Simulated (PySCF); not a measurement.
# One shape, several levels: CH3Cl2Pb− (SMILES [CH3][Pb-]([Cl])[Cl])

Wanted: a comparison of 6 runs (B2PLYP/def2-SVP, B3LYP/def2-SVP, BLYP/def2-SVP, CAM-B3LYP/def2-SVP, r2SCAN/def2-SVP, SCS-MP2/def2-SVP) of CH3Cl2Pb−. Input form: a Python script.

The calculation is run with PySCF 2.14.0.

2 further runs of the same task are left out: 2 set aside as unsound or not needed.

## 1. Starting point

The species is CH3Cl2Pb− (7 atoms), meant as a singlet with charge -1. SMILES: `[CH3][Pb-]([Cl])[Cl]`. Geometry: a GFN2-xTB relaxation, a rough one for these elements and not checked as a minimum.

Bond lengths: C1–Pb2 2.401 Å, Pb2–Cl3 2.608 Å, Pb2–Cl4 2.609 Å, C1–H5 1.091 Å, C1–H6 1.085 Å, C1–H7 1.085 Å. Angles: C1–Pb2–Cl3 96.4°, C1–Pb2–Cl4 96.3°, Cl3–Pb2–Cl4 107.3°, Pb2–C1–H5 109.8°, Pb2–C1–H6 112.2°, Pb2–C1–H7 112.6°, H5–C1–H6 107.4°, H5–C1–H7 107.3°, H6–C1–H7 107.3°.

## 2. A single-point energy at B2PLYP/def2-SVP (core potential) (run 1)

Input file run.py:

```python
from pyscf import gto, dft, mp

system = gto.M(
    atom='''
C     -1.952956    -0.003213    -0.019483
Pb     2.195333     0.003250    -1.857582
Cl     3.866663    -3.962132     0.546131
Cl     3.846367     3.978478     0.544676
H     -3.368475    -0.273557    -1.492827
H     -2.383001     1.763870     0.928233
H     -2.203969    -1.506679     1.350852
''',
    verbose=3,
    charge=-1,
    max_memory=1860,
    basis='def2-svp',
    unit='bohr',
    ecp={'Pb': 'def2-svp'},
)

ks = dft.RKS(system)
ks.xc = '0.53*HF + 0.47*B88, 0.73*LYP'
ks.grids.level = 5
ks.conv_tol = 1e-10
ks.kernel()
if not ks.converged:
    ks = ks.newton().run(ks.mo_coeff, ks.mo_occ)

pt = mp.MP2(ks, frozen=15).run()
e_tot = ks.e_tot + 0.27 * pt.e_corr
print('PT2 part  %.8f' % (0.27 * pt.e_corr))
print('Final energy', e_tot)
```

The run is started by

```bash
$ OMP_NUM_THREADS=1 python run.py
```

Output:

```text
converged SCF energy = -1152.18160015299
E(RMP2) = -1152.80882939395  E_corr = -0.627229240957863
E(SCS-RMP2) = -1152.79479365434  E_corr = -0.613193501349559
PT2 part  -0.16935190
Final energy -1152.350952048052
```

Run time: 16 s. Hardware: 1 thread of Intel Xeon Platinum 8488C (Sapphire Rapids), shared host; peak memory 0.48 GiB.

## 3. The energy at B3LYP/def2-SVP (core potential) (run 2)

Input file input.py:

```python
from pyscf import gto, dft

system = gto.Mole()
system.atom = '''
C     -1.033460    -0.001700    -0.010310
Pb     1.161720     0.001720    -0.982990
Cl     2.046150    -2.096670     0.289000
Cl     2.035410     2.105320     0.288230
H     -1.782520    -0.144760    -0.789970
H     -1.261030     0.933400     0.491200
H     -1.166290    -0.797300     0.714840
'''
system.basis = 'def2-svp'
system.charge = -1
system.ecp = {'Pb': 'def2-svp'}
system.max_memory = 1860
system.verbose = 4
system.build()

mf = dft.RKS(system, xc='b3lyp')
mf.conv_tol = 1e-10
mf.grids.level = 5
mf.kernel()
if not mf.converged:
    mf = mf.newton().run(mf.mo_coeff, mf.mo_occ)

e_tot = mf.e_tot
print('E = %.10f Eh' % e_tot)
```

The run is started by

```bash
$ OMP_NUM_THREADS=1 python input.py
```

Output:

```text
PySCF version 2.14.0

[... 79 lines left out ...]
converged SCF energy = -1153.12363790882
E = -1153.1236379088 Eh
```

It took 18 s on 1 thread of Intel Xeon Platinum 8488C (Sapphire Rapids), shared host; peak memory 0.48 GiB.

## 4. The energy at BLYP/def2-SVP (core potential) (run 3)

Input file geometry.xyz:

```xyz
7

C     -1.033460    -0.001700    -0.010310
Pb     1.161720     0.001720    -0.982990
Cl     2.046150    -2.096670     0.289000
Cl     2.035410     2.105320     0.288230
H     -1.782520    -0.144760    -0.789970
H     -1.261030     0.933400     0.491200
H     -1.166290    -0.797300     0.714840
```

Input file job.py:

```python
from pyscf import gto, dft

system = gto.M(
    atom='geometry.xyz',
    ecp={'Pb': 'def2-svp'},
    charge=-1,
    basis='def2-svp',
    verbose=3,
    max_memory=1860,
)

mf = dft.RKS(system, xc='blyp')
mf.grids.level = 5
mf.conv_tol = 1e-10
mf.kernel()
if not mf.converged:
    mf = mf.newton().run(mf.mo_coeff, mf.mo_occ)

e_final = mf.e_tot
print('E(%s) = %.9f' % ('BLYP', e_final))
```

The run is started by

```bash
$ OMP_NUM_THREADS=1 python job.py
```

Output:

```text
converged SCF energy = -1152.95411455124
E(BLYP) = -1152.954114551
```

It took 20 s on 1 thread of Intel Xeon Platinum 8488C (Sapphire Rapids), shared host; peak memory 0.47 GiB.

Runs 4 to 5 aren't shown in full; the table further down has their settings and results.

## 5. A single-point energy at SCS-MP2/def2-SVP (core potential) (run 6)

Input file run.py:

```python
from pyscf import gto, scf, mp

system = gto.Mole()
system.atom = '''
C       -1.033460      -0.001700      -0.010310
Pb       1.161720       0.001720      -0.982990
Cl       2.046150      -2.096670       0.289000
Cl       2.035410       2.105320       0.288230
H       -1.782520      -0.144760      -0.789970
H       -1.261030       0.933400       0.491200
H       -1.166290      -0.797300       0.714840
'''
system.ecp = {'Pb': 'def2-svp'}
system.charge = -1
system.verbose = 3
system.basis = 'def2-svp'
system.max_memory = 1860
system.spin = 0
system.build()

myscf = scf.RHF(system)
myscf.conv_tol = 1e-10
myscf.kernel()
if not myscf.converged:
    myscf = myscf.newton().run(myscf.mo_coeff, myscf.mo_occ)

pt = mp.MP2(myscf, frozen=15).run()
e_tot = myscf.e_tot + 1.2 * pt.e_corr_os + pt.e_corr_ss / 3
print(f'total energy: {e_tot:.8f} hartree')
```

The run is started by

```bash
$ OMP_NUM_THREADS=1 python run.py
```

Output:

```text
converged SCF energy = -1150.26685643442
E(RMP2) = -1150.77679727559  E_corr = -0.509940841164129
E(SCS-RMP2) = -1150.76611716704  E_corr = -0.499260732614177
total energy: -1150.76611717 hartree
```

Run time: 1.9 s. Hardware: 1 thread of Intel Xeon Platinum 8488C (Sapphire Rapids), shared host; peak memory 0.22 GiB.

## 6. All runs side by side

| run | level | frozen core orbitals | integration grid | energy (Eh) | HOMO energy (eV) | LUMO energy (eV) | HOMO–LUMO gap (eV) | wall time |
| --- | --- | --- | --- | --- | --- | --- | --- | --- |
| 1 | B2PLYP/def2-SVP (core potential) | 15 | 5 | -1152.350952 | -2.33 | 4.82 | 7.15 | 16 s |
| 2 | B3LYP/def2-SVP (core potential) | – | 5 | -1153.123638 | -1.28 | 3.63 | 4.91 | 18 s |
| 3 | BLYP/def2-SVP (core potential) | – | 5 | -1152.954115 | -0.24 | 3.29 | 3.53 | 20 s |
| 4 | CAM-B3LYP/def2-SVP (core potential) | – | 5 | -1152.987448 | -2.67 | 4.73 | 7.40 | 25 s |
| 5 | r2SCAN/def2-SVP (core potential) | – | 5 | -1153.036558 | -0.77 | 3.29 | 4.05 | 29 s |
| 6 | SCS-MP2/def2-SVP (core potential) | 15 | – | -1150.766117 | -3.79 | 6.58 | 10.37 | 1.9 s |

## 7. What came out

```
                                                    quantity           value
                                         run 6: total energy  -1150.76612 Eh
                  run 6: HOMO energy (Hartree–Fock orbitals)        -3.79 eV
                  run 6: LUMO energy (Hartree–Fock orbitals)         6.58 eV
run 6: HOMO–LUMO gap (to an unbound level, set by the basis)        10.37 eV
         run 6: correlation energy (15 core orbitals frozen)      -499.3 mEh
```

What this shows: Over runs 1, 2, 3, 4, 5 the HOMO–LUMO gap runs from 3.53 eV (BLYP/def2-SVP) to 7.40 eV (CAM-B3LYP/def2-SVP). The empty levels of an anion lie above zero and hang on the basis. Totals of different functionals can't be ranked against each other. All runs together took 1.8 min, the longest 29 s.
